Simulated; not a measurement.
# NaTa4F: from a guess to a relaxed structure, part 3 of 3

Aim: relax a trial structure of NaTa4F and see where it ends.

DFT PBE, scalar-relativistic, plane waves, PAW. Earlier steps stand in the parts before.

### 5 Spin check on a coarse mesh

The input, input.yaml:

```yaml
crystal:
  lattice:
    - [4.9483422948, 0.0, 0.0]
    - [0.0, 4.9483422948, 0.0]
    - [0.0, 0.0, 4.9483422948]
  atoms:
    - { symbol: Na, position: [0.5, 0.5, 0.5] }
    - { symbol: Ta, position: [0.2265116712, 0.2265116712, 0.2265116712], spin: 1.0 }
    - { symbol: Ta, position: [0.7734883288, 0.7734883288, 0.2265116712], spin: 1.0 }
    - { symbol: Ta, position: [0.7734883288, 0.2265116712, 0.7734883288], spin: 1.0 }
    - { symbol: Ta, position: [0.2265116712, 0.7734883288, 0.7734883288], spin: 1.0 }
    - { symbol: F, position: [0.0, 0.0, 0.0] }
basis:
  ecutwfc: 420
kpoints:
  mp_grid: { grid: [4, 4, 4] }
hamiltonian:
  xc: pbe
scf:
  occupations: { method: gaussian, width: 0.1 }
  lower_state_search: "off"
output:
  forces: true
  stress: true
  eigenvalues: true
  populations: true
magnetization:
  spin_polarized: true
```

Command:

```bash
$ dft run input.yaml --threads 1 --pin off --max-ram 2560MiB --backend cpu --events-out ev --progress --plain --runs-dir out
```

The log of the run, shortened:

```text
[...]
SCF converged after 15 iterations
Magnetization: 0.0001 μB (34.0000 up, 34.0000 down)
Absolute magnetization: 0.0001 μB (∫|ρ↑−ρ↓|, with the PAW one-centre terms)
Spin contamination: 0.0000 ħ² per cell (⟨S²⟩ above its minimum at these occupations)
[...]
       -0.000000       0.099302       0.000000
       -0.000000       0.000000       0.099302
  P = ⅓ Tr σ = 0.0993 GPa (0.993 kbar)
--- Band table (eV; the first three rows and the last of 20) ---
[...]
--- Löwdin populations: 6 sites ---
  site symbol       q [e]    m [muB]
     0     Na      8.7586     0.0000
     1     Ta     12.8369     0.0000
     2     Ta     12.8369     0.0000
     3     Ta     12.8369     0.0000
     4     Ta     12.8369     0.0000
     5      F      7.1072    -0.0000
  spilling = 0.011566 (of n_electrons = 68.000000)
```

Run time: 16 s. Hardware: 1 thread of Arm Neoverse V2, shared host; peak memory 0.38 GiB.

By site:

```csv
atom,Löwdin electrons
Na1,8.76
Ta2,12.84
Ta3,12.84
Ta4,12.84
Ta5,12.84
F6,7.11
```

The Löwdin counts miss 0.79 of the 68 electrons, which the atomic orbitals do not span, so they are no charges.

The same cell is solved with trial moments on Ta. The largest site moment that stays is 0.00 μB and the cell's total 0.00 μB. The workflow keeps spin only above 0.25 μB on a site, so the next run goes without spin.

### 6 Full relaxation

The end of the coarse run is made exact in the group found at a tolerance of 0.06 Å and reduced to its primitive cell.

The input, input.yaml:

```yaml
crystal:
  lattice:
    - [4.9483422948, 0.0, 0.0]
    - [0.0, 4.9483422948, 0.0]
    - [0.0, 0.0, 4.9483422948]
  atoms:
    - { symbol: Na, position: [0.5, 0.5, 0.5] }
    - { symbol: Ta, position: [0.2265116712, 0.2265116712, 0.2265116712] }
    - { symbol: Ta, position: [0.7734883288, 0.7734883288, 0.2265116712] }
    - { symbol: Ta, position: [0.7734883288, 0.2265116712, 0.7734883288] }
    - { symbol: Ta, position: [0.2265116712, 0.7734883288, 0.7734883288] }
    - { symbol: F, position: [0.0, 0.0, 0.0] }
basis:
  ecutwfc: 420
kpoints:
  mp_grid: { grid: [8, 8, 8] }
hamiltonian:
  xc: pbe
scf:
  occupations: { method: gaussian, width: 0.1 }
output:
  forces: true
  stress: true
  eigenvalues: true
  write_density: true
  write_potential: true
  elf: true
  volumetric_format: npy
relax:
  adjacent_minimum: "off"
  f_tol: 0.01
  max_steps: 80
  cell: { stress_tol: 0.05 }
```

Command:

```bash
$ dft run input.yaml --threads 1 --pin off --max-ram 2560MiB --backend cpu --events-out ev --progress --plain --runs-dir out
```

The log of the run:

```text
Warning: RAYON_NUM_THREADS=1 ignored (pool sized by the plan → 1); use --threads N
[... 10 set-up lines as earlier in the session ...]
Crystal: 6 atoms, lattice volume = 121.166 Å³
Basis set: ecut = 420 eV, 2373 PW (Γ), exchange–correlation on 72×72×72 points (8 copies of the dense FFT grid, shifted against one another)
Bands: 41, of which v1, the nominal top of the filled ones, is band 34 counted from 1 (33 counted from 0)
[... 1 set-up line as earlier in the session ...]
Space group: P-43m (ITA 215), of the structure as read, at distance tolerance 4.9e-5 Å
k-points: 35 of 512 (time reversal used)
[... 10 set-up lines as earlier in the session ...]
SCF iter   1: F=—  HF=-42008.537260 eV  |F-HF|=—  |Δ(HF+E_count)|=         —  Δρ=1.47e-2  dr2=2.42e-1  ethr=1.77e-3  ⟨swp⟩=5.1  Hψ=5433  notcnv=0
preconditioner: auto → Kerker (q_TF=auto, 2.478 Å⁻¹)  [metal: Δε(μ)=0.026 eV  Ē_g=5.349 eV  σ=0.100 eV  W_gap=0.14  n_scr=26 (ndim 8)  ℏωp=17.2 eV  f_vac=0.000  D(μ)=6.54/eV (n_scr^D=80)]
SCF iter   2: F=—  HF=-42008.497044 eV  |F-HF|=—  |Δ(HF+E_count)|=   4.02e-2  Δρ=7.01e-3  dr2=7.84e-2  ethr=3.56e-4  ⟨swp⟩=2.0  Hψ=2497  notcnv=0  defer=12
SCF iter   3: F=—  HF=-42008.485323 eV  |F-HF|=—  |Δ(HF+E_count)|=   1.17e-2  Δρ=2.14e-3  dr2=1.15e-2  ethr=1.15e-4  ⟨swp⟩=2.0  Hψ=1628  notcnv=0  defer=12
SCF iter   4: F=—  HF=-42008.482975 eV  |F-HF|=—  |Δ(HF+E_count)|=   2.35e-3  Δρ=6.38e-4  dr2=6.30e-4  ethr=1.69e-5  ⟨swp⟩=2.0  Hψ=1759  notcnv=0  defer=12
SCF iter   5: F=—  HF=-42008.482841 eV  |F-HF|=—  |Δ(HF+E_count)|=   1.34e-4  Δρ=1.71e-4  dr2=1.72e-5  ethr=9.27e-7  ⟨swp⟩=2.0  Hψ=1969  notcnv=0  defer=12
SCF iter   6: F=—  HF=-42008.482741 eV  |F-HF|=—  |Δ(HF+E_count)|=   9.94e-5  Δρ=4.43e-5  dr2=1.92e-6  ethr=2.53e-8  ⟨swp⟩=2.0  Hψ=2410  notcnv=0  defer=21
SCF iter   7: F=—  HF=-42008.482741 eV  |F-HF|=—  |Δ(HF+E_count)|=   5.25e-7  Δρ=1.14e-5  dr2=1.65e-7  ethr=2.83e-9  ⟨swp⟩=2.0  Hψ=2425  notcnv=0  defer=21
SCF iter   8: F=-42008.482741 eV  HF=-42008.482741 eV  |F-HF|=1.66e-9  |Δ(HF+E_count)|=   9.33e-9  Δρ=2.15e-6  dr2=5.70e-9  ethr=1.47e-10  ⟨swp⟩=13.5  Hψ=9588  notcnv=0
SCF 1 converged in 8 iterations: F = -42008.482741 eV  dr2 = 5.70e-9
relax step   1: F+E_penalty+E_count = -42008.48274090 eV  Δ(F+E_penalty+E_count) = +0.000e0 eV  max|allowed force component| = 9.444e-3 eV/Å  Δτ_max = 0.0000 Å  P = +0.084 GPa  Ω = 121.166 Å³  (8 SCF iters, dr2 threshold 1.00e-7 eV, accepted)
Crystal: 6 atoms, lattice volume = 121.295 Å³
[... 2 set-up lines as earlier in the session ...]
iter 1 solved again at ethr=2.02e-7 eV; its pass at ethr=3.10e-3 eV (dr2=1.37e-4 eV) is discarded
SCF iter   1: F=—  HF=-42008.482841 eV  |F-HF|=—  |Δ(HF+E_count)|=         —  Δρ=2.17e-4  dr2=1.45e-4  ethr=2.02e-7  ⟨swp⟩=2.3  Hψ=6748  notcnv=0
preconditioner: auto → Kerker (q_TF=auto, 2.477 Å⁻¹)  [metal: Δε(μ)=0.007 eV  Ē_g=5.418 eV  σ=0.100 eV  W_gap=0.04  n_scr=26 (ndim 8)  ℏωp=17.2 eV  f_vac=0.000  D(μ)=7.04/eV (n_scr^D=80)]
SCF iter   2: F=—  HF=-42008.482821 eV  |F-HF|=—  |Δ(HF+E_count)|=   2.00e-5  Δρ=1.07e-4  dr2=5.13e-5  ethr=2.02e-7  ⟨swp⟩=2.0  Hψ=1521  notcnv=0
SCF iter   3: F=—  HF=-42008.482728 eV  |F-HF|=—  |Δ(HF+E_count)|=   9.27e-5  Δρ=4.38e-5  dr2=4.62e-6  ethr=7.54e-8  ⟨swp⟩=2.1  Hψ=1825  notcnv=0
SCF iter   4: F=—  HF=-42008.482721 eV  |F-HF|=—  |Δ(HF+E_count)|=   7.74e-6  Δρ=1.45e-5  dr2=1.39e-7  ethr=6.80e-9  ⟨swp⟩=2.0  Hψ=2022  notcnv=0
iter 5 did not close the SCF: its close was put off for the readings that it lacked (scf_convergence_deferred on its scf_iter line)
SCF iter   5: F=-42008.482721 eV  HF=-42008.482721 eV  |F-HF|=1.64e-9  |Δ(HF+E_count)|=   1.48e-9  Δρ=2.18e-6  dr2=5.09e-9  ethr=2.05e-10  ⟨swp⟩=2.0  Hψ=2052  notcnv=0
SCF iter   6: F=-42008.482721 eV  HF=-42008.482721 eV  |F-HF|=1.46e-10  |Δ(HF+E_count)|=  9.46e-11  Δρ=5.99e-7  dr2=2.43e-10  ethr=7.49e-12  ⟨swp⟩=5.7  Hψ=8150  notcnv=0
SCF 2 converged in 6 iterations: F = -42008.482721 eV  dr2 = 2.43e-10
relax step   2: F+E_penalty+E_count = -42008.48272067 eV  Δ(F+E_penalty+E_count) = +2.022e-5 eV  max|allowed force component| = 5.331e-3 eV/Å  Δτ_max = 0.0007 Å  P = +0.010 GPa  Ω = 121.295 Å³  energy of the carried Pulay correction = -9.214e-5 eV  (6 SCF iters, dr2 threshold 1.76e-8 eV, accepted)
[... 1 set-up line as earlier in the session ...]
iter 1 solved again at ethr=1.56e-8 eV; its pass at ethr=3.10e-3 eV (dr2=1.06e-5 eV) is discarded
SCF iter   1: F=—  HF=-42008.482896 eV  |F-HF|=—  |Δ(HF+E_count)|=         —  Δρ=4.20e-6  dr2=3.49e-9  ethr=1.56e-8  ⟨swp⟩=4.6  Hψ=10134  notcnv=0
preconditioner: auto → Kerker (q_TF=auto, 2.477 Å⁻¹)  [metal: Δε(μ)=0.007 eV  Ē_g=5.415 eV  σ=0.100 eV  W_gap=0.04  n_scr=26 (ndim 8)  ℏωp=17.2 eV  f_vac=0.000  D(μ)=7.04/eV (n_scr^D=80)]
SCF iter   2: F=—  HF=-42008.482813 eV  |F-HF|=—  |Δ(HF+E_count)|=   8.30e-5  Δρ=2.04e-6  dr2=8.07e-10  ethr=5.13e-12  ⟨swp⟩=3.0  Hψ=2893  notcnv=0
SCF iter   3: F=—  HF=-42008.482813 eV  |F-HF|=—  |Δ(HF+E_count)|=  6.77e-10  Δρ=7.02e-7  dr2=1.57e-10  ethr=1.19e-12  ⟨swp⟩=2.0  Hψ=1680  notcnv=0
iter 4 did not close the SCF: its close was put off for the readings that it lacked (scf_convergence_deferred on its scf_iter line)
SCF iter   4: F=-42008.482813 eV  HF=-42008.482813 eV  |F-HF|=7.28e-12  |Δ(HF+E_count)|=  7.28e-11  Δρ=1.04e-7  dr2=8.81e-12  ethr=1.00e-12  ⟨swp⟩=1.9  Hψ=1506  notcnv=0
iter 5 did not close the SCF: its close was put off for the readings that it lacked (scf_convergence_deferred on its scf_iter line)
SCF iter   5: F=-42008.482813 eV  HF=-42008.482813 eV  |F-HF|=0.00e0  |Δ(HF+E_count)|=  2.91e-11  Δρ=3.58e-8  dr2=1.84e-12  ethr=1.00e-12  ⟨swp⟩=1.0  Hψ=1435  notcnv=0
iter 6 did not close the SCF: its close was put off for the readings that it lacked (scf_convergence_deferred on its scf_iter line)
SCF iter   6: F=-42008.482813 eV  HF=-42008.482813 eV  |F-HF|=1.46e-11  |Δ(HF+E_count)|=  2.91e-11  Δρ=8.92e-9  dr2=9.35e-14  ethr=1.00e-12  ⟨swp⟩=1.0  Hψ=1435  notcnv=0
iter 7 did not close the SCF: its close was put off for the readings that it lacked (scf_convergence_deferred on its scf_iter line)
SCF iter   7: F=-42008.482813 eV  HF=-42008.482813 eV  |F-HF|=1.46e-11  |Δ(HF+E_count)|=  1.46e-11  Δρ=2.24e-9  dr2=9.52e-15  ethr=1.00e-12  ⟨swp⟩=1.0  Hψ=1435  notcnv=0
SCF iter   8: F=-42008.482813 eV  HF=-42008.482813 eV  |F-HF|=1.46e-11  |Δ(HF+E_count)|=  2.18e-11  Δρ=5.98e-10  dr2=5.16e-16  ethr=1.00e-12  ⟨swp⟩=3.3  Hψ=4465  notcnv=0
SCF 3 converged in 8 iterations: F = -42008.482813 eV  dr2 = 5.16e-16
relax step   3: F+E_penalty+E_count = -42008.48281340 eV  Δ(F+E_penalty+E_count) = -9.273e-5 eV  max|allowed force component| = 5.322e-3 eV/Å  Δτ_max = 0.0000 Å  P = +0.012 GPa  Ω = 121.295 Å³  stress off target by 1.16e-2 GPa  SCF on the basis re-selected at this cell (its energy is not comparable with the rows above)  (8 SCF iters)
basis re-selected at this cell: Δ(F+E_penalty+E_count) = -9.273e-5 eV, ΔP = +0.002 GPa vs the last step (what re-selecting the basis moved, of the pressure what is left beyond the Pulay correction that the steps carried, after the strain that the cell walked since its last selection, with what the two solves' SCF thresholds leave and, on support functions, any second-order correction that the steps lacked; it is no measure of the basis error at this ecutwfc). This SCF's stress stands 1.16e-2 GPa from its target on what of the cell is left free (relax.cell.stress_tol is 5.00e-2 GPa) and its largest allowed force component is 5.32e-3 eV/Å (relax.f_tol is 1.00e-2 eV/Å): within both
SCF converged after 8 iterations
Free energy (F): -42008.482813 eV
Harris-Foulkes:  -42008.482813 eV  (|F-HF|=1.46e-11)
Internal energy: -42008.447618 eV  (E = F + TS)
E sigma→0 (E₀):  -42008.465215 eV
Entropy (-TS):   -0.035196 eV (-5.866 meV/atom)
Fermi energy:    12.672690 eV
--- Per-component energies (eV) ---
  E_band       = -988.260335
  E_kinetic    = 1781.280328
  E_local      = -5265.167947  (includes V_loc(G=0)·N_el)
  E_nonlocal   = 245.730313
  E_hartree    = 1879.104078
  E_xc         = -981.787971
  E_vxc        = -954.301809  (∫ρ·V_xc dr)
  E_paw        = -34048.373396  (= ΣΔE_a)
  E_vpaw       = -554.011946  (= ΣTr[D̂ρ^β])
  E_aug_tail   = 0.002569  (compensation charges beyond the density's cutoff)
  E_ewald      = -5619.235591
  E_smearing   = -0.035196  (= −TS)
  E_closure    = 0.000000  (closes the sum)
  Σ components = -42008.482813   (vs F -42008.482813, Δ=0.00e0)
--- Forces (eV/Å), atoms counted from 1 ---
  atom   1  Na    -0.00000000     0.00000000     0.00000000
  atom   2  Ta    -0.00532176    -0.00532176    -0.00532176
  atom   3  Ta     0.00532176     0.00532176    -0.00532176
  atom   4  Ta     0.00532176    -0.00532176     0.00532176
  atom   5  Ta    -0.00532176     0.00532176     0.00532176
  atom   6  F     -0.00000000    -0.00000000     0.00000000
  max |Σ_I F_I| component: 6.85e-17 eV/Å
--- Stress (GPa, compression-positive) ---
        0.011593       0.000000      -0.000000
       -0.000000       0.011593      -0.000000
        0.000000      -0.000000       0.011593
  P = ⅓ Tr σ = 0.0116 GPa (0.116 kbar)
--- Band table (eV; the first three rows and the last of 35) ---
  k-point 0: bands = ["-56.4144", "-56.3899", "-56.3899", "-56.3899", "-41.4475", "-24.3860", "-23.3088", "-23.3088", "-23.3088", "-22.7754", "-22.7754", "-22.6368", "-22.6368", "-22.6368", "-22.6287", "-22.6287", "-22.6287", "-17.5267", "-13.4023", "-13.4023", "-13.4023", "-0.3940", "-0.3940", "-0.3940", "6.4198", "9.9172", "9.9172", "9.9172", "10.1634", "10.1634", "12.2034", "12.7877", "12.7877", "13.3432", "13.3432", "13.3432", "14.2405", "14.2405", "14.7333", "14.7333", "14.7333"]
  k-point 1: bands = ["-56.4139", "-56.3904", "-56.3899", "-56.3899", "-41.4475", "-24.3879", "-23.3087", "-23.3087", "-23.3060", "-22.7720", "-22.7701", "-22.6425", "-22.6425", "-22.6403", "-22.6346", "-22.6234", "-22.6234", "-17.5291", "-13.4021", "-13.4021", "-13.3996", "-0.3993", "-0.3914", "-0.3914", "6.5492", "9.8654", "9.9962", "9.9962", "10.2281", "10.2495", "12.1373", "12.5258", "12.6822", "13.2700", "13.3486", "13.3486", "13.9275", "14.0406", "14.3925", "14.3925", "14.8196"]
  k-point 2: bands = ["-56.4127", "-56.3916", "-56.3899", "-56.3899", "-41.4475", "-24.3925", "-23.3084", "-23.3084", "-23.2991", "-22.7629", "-22.7551", "-22.6513", "-22.6499", "-22.6499", "-22.6495", "-22.6169", "-22.6169", "-17.5348", "-13.4015", "-13.4015", "-13.3931", "-0.4118", "-0.3853", "-0.3853", "6.9272", "9.6495", "10.2141", "10.2141", "10.4188", "10.4391", "11.9414", "12.0523", "12.3133", "13.0954", "13.3060", "13.3060", "13.6916", "13.6943", "13.9763", "13.9763", "14.7508"]
  k-point 34: bands = ["-56.4067", "-56.3925", "-56.3925", "-56.3925", "-41.4475", "-24.3926", "-23.3150", "-23.3150", "-23.3150", "-22.7510", "-22.7510", "-22.7510", "-22.6413", "-22.6413", "-22.5984", "-22.5984", "-22.5984", "-17.5246", "-13.4021", "-13.4021", "-13.4021", "-0.3802", "-0.3802", "-0.3802", "9.2581", "9.2581", "9.2581", "11.0843", "11.5248", "11.5248", "11.7662", "11.7662", "11.7662", "12.6214", "12.6214", "12.6214", "13.1825", "13.1825", "13.1825", "14.3687", "14.9327"]
--- Relaxed structure (2 steps of the walk, 2 accepted, 1 SCFs on fresh bases) ---
  F+E_penalty+E_count = -42008.48281340 eV   max|allowed force component| = 5.322e-3 eV/Å   (the final SCF, on the basis selected at the relaxed cell)
  cell:  # Å, volume = 121.2948 Å³
    - [4.950101238938253, -2.8888949165808538e-34, -1.6049416203226964e-34]
    - [6.419766481290786e-34, 4.950101238938253, 1.0271626370065257e-33]
    - [-1.6049416203226964e-34, 1.0271626370065257e-33, 4.950101238938253]
  atoms:
    - { symbol: Na, position: [0.5, 0.5, 0.5] }
    - { symbol: Ta, position: [0.2264341088268567, 0.2264341088268567, 0.2264341088268567] }
    - { symbol: Ta, position: [0.7735658911731432, 0.7735658911731432, 0.2264341088268567] }
    - { symbol: Ta, position: [0.7735658911731432, 0.2264341088268567, 0.7735658911731432] }
    - { symbol: Ta, position: [0.2264341088268567, 0.7735658911731432, 0.7735658911731432] }
    - { symbol: F, position: [-7.303470589364811e-21, -1.8258676473413024e-21, -2.1622616554628955e-35] }
```

Wall time 51 s (1 thread of Arm Neoverse V2, shared host); peak memory 0.42 GiB.

Relaxation path:

| step | E - E(step 1) (eV/cell) | largest force component (eV/Å) | pressure (GPa) | volume (Å³) |
| --- | --- | --- | --- | --- |
| 1 | 0.0000 | 0.0094 | 0.08 | 121.17 |
| 2 | 0.0000 | 0.0053 | 0.01 | 121.29 |
| 3 | -0.0001 | 0.0053 | 0.01 | 121.29 |

Step 1 is the start. Step 3 repeats the geometry before it on a plane-wave basis chosen anew for that cell, so its energy need not be comparable with the rows above.

|  | before | after | change |
| --- | --- | --- | --- |
| a (Å) | 4.948 | 4.950 | 0.0 % |
| b (Å) | 4.948 | 4.950 | 0.0 % |
| c (Å) | 4.948 | 4.950 | 0.0 % |
| volume (Å³/atom) | 20.19 | 20.22 | +0.1 % |
| shortest distance (Å) | 1.941 | 1.941 | 0.0 % |
| space group (0.01 Å) | P-43m | P-43m | same |

Forces and stress were held to the start's 24 operations: a distortion of lower symmetry was not tested.

Density in a lattice plane of the grid's cell (edges 4.95 and 4.95 Å, at 0.226 of the third edge), which holds Ta.

Ten even steps from '0' (0.08 e/Å³) to '9' (4.42 e/Å³):
```
000000000000000011221100
000000000000000135665310
000000000000001368999631
000000000000001489889851
000000000000001489889851
000000000000001369999631
000000000000000135665310
000000000000000011221100
000000000000000000000000
000000000000000000000000
000000000000000000000000
000112211000000000000000
001356653100000000000000
013699996310000000000000
015898898410000000000000
015898898410000000000000
013699986310000000000000
001356653100000000000000
000112211000000000000000
000000000000000000000000
```
Columns run along the first of these edges and rows up along the second, over one cell in 24 and 20 even steps from the bottom left corner. Atoms in the plane (fractional): Ta at (0.23, 0.23), Ta at (0.77, 0.77).

ELF in the same plane.

Ten even steps from '0' (0.12) to '9' (0.71):
```
000000012344320024554200
000001123454211369999730
000011234553212699779972
000122334443114895005994
001223334443114895005994
012343344443213799668973
023454444444312489999731
135554444555421135664200
344443334455543211111012
433211122345554322111233
321011111234555443334444
100246653112455544445553
013799998421344444445432
037986699731234444334321
049950059841134443332210
049950059841134443322100
027997799621235543211000
003799996311245432110000
000245542002344321000000
100000000123432100000000
```
Columns run along the first of these edges and rows up along the second, over one cell in 24 and 20 even steps from the bottom left corner. Atoms in the plane (fractional): Ta at (0.23, 0.23), Ta at (0.77, 0.77).

Both are smooth fields of the valence electrons: close to the nuclei they are not physical.

Outside the cores ELF peaks at 0.81 in the shell around F, 0.6 Å from F; 0.62 between the atoms, 1.9 Å from Ta; 0.62 beside Na, off the lines to its neighbours, 1.7 Å from Na.

### 7 Outcome

This closing draws on all 3 parts. Changes of volume or cell count from the first structure of part 1.

| quantity | value |
| --- | --- |
| symmetry at the end (tolerance 0.05 Å) | space group P-43m (No. 215) |
| conventional cell | a = 4.950 Å, b = 4.950 Å, c = 4.950 Å, α = 90.00°, β = 90.00°, γ = 90.00° |
| volume | 20.22 Å³/atom |
| energy over the elements (uncorrected; H, N, O, F and Cl as molecules) | +2.09 eV/atom |
| gap on the mesh | none (metal) |

**Reading.** The space group P-43m (No. 215) is kept, and the volume per atom grows by 6.5 % from the first guess. The formation energy is positive, so the separate elements lie lower. No finished test with a distortion of lower symmetry is shown, so the end may be a saddle point. The runs treat Ta without spin-orbit coupling. Where forces pass 15 eV/Å atoms stand far too close, the PAW spheres overlap strongly and those numbers are rough. Other magnetic orders were not searched.
